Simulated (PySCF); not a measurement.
# Cl2Lr (Lr(Cl)2+): the cost of one run

Method: PBE0, Lr Stuttgart RSC 1997 with ECP60, Cl def2-SVP; scalar-relativistic core potentials, no spin–orbit coupling; program: PySCF 2.14.0.

## Step 1: Starting geometry

3 atoms, charge 1, spin multiplicity 1.

Bond lengths: Lr1–Cl2 2.580 Å, Lr1–Cl3 2.580 Å. Angles: Cl2–Lr1–Cl3 131.8°.

Geometry (Å):

```
Lr    0.0000    0.0000    0.0000
Cl    2.3548    0.0000    1.0538
Cl   -2.3548    0.0000    1.0538
```

Formal oxidation states: Lr +3.

## Step 2: SCF at the start, singlet

Input file run.py (the lines that set the calculation):

```python
mol = gto.M(atom='''
Lr     0.00000     0.00000     0.00000
Cl     2.35480     0.00000     1.05380
Cl    -2.35480     0.00000     1.05380''',
    basis={'Lr': 'Stuttgart RSC 1997', 'Cl': 'def2-SVP'},
    ecp={'Lr': 'Stuttgart RSC 1997'},
    charge=1, spin=0)
mf = dft.RKS(mol, xc='PBE0')
mf.grids.atom_grid = (50, 194)  # f atoms: unpruned, at least (60, 302)
mf = mf.density_fit()  # fitting sets: Lr AutoAux, Cl def2-universal-JKFIT
mf.conv_tol = 1e-08; mf.max_cycle = 55
mf.kernel(dm0)  # dm0: free metal ions and neutral atoms
```

Launch:

```sh
$ OMP_NUM_THREADS=2 python run.py
```

Q: Estimate wall time and peak memory on 2 threads of Intel Xeon Platinum 8259CL at 2.50GHz (Skylake/Cascade Lake), shared host.

About 25 s, with a peak of 0.49 GiB.
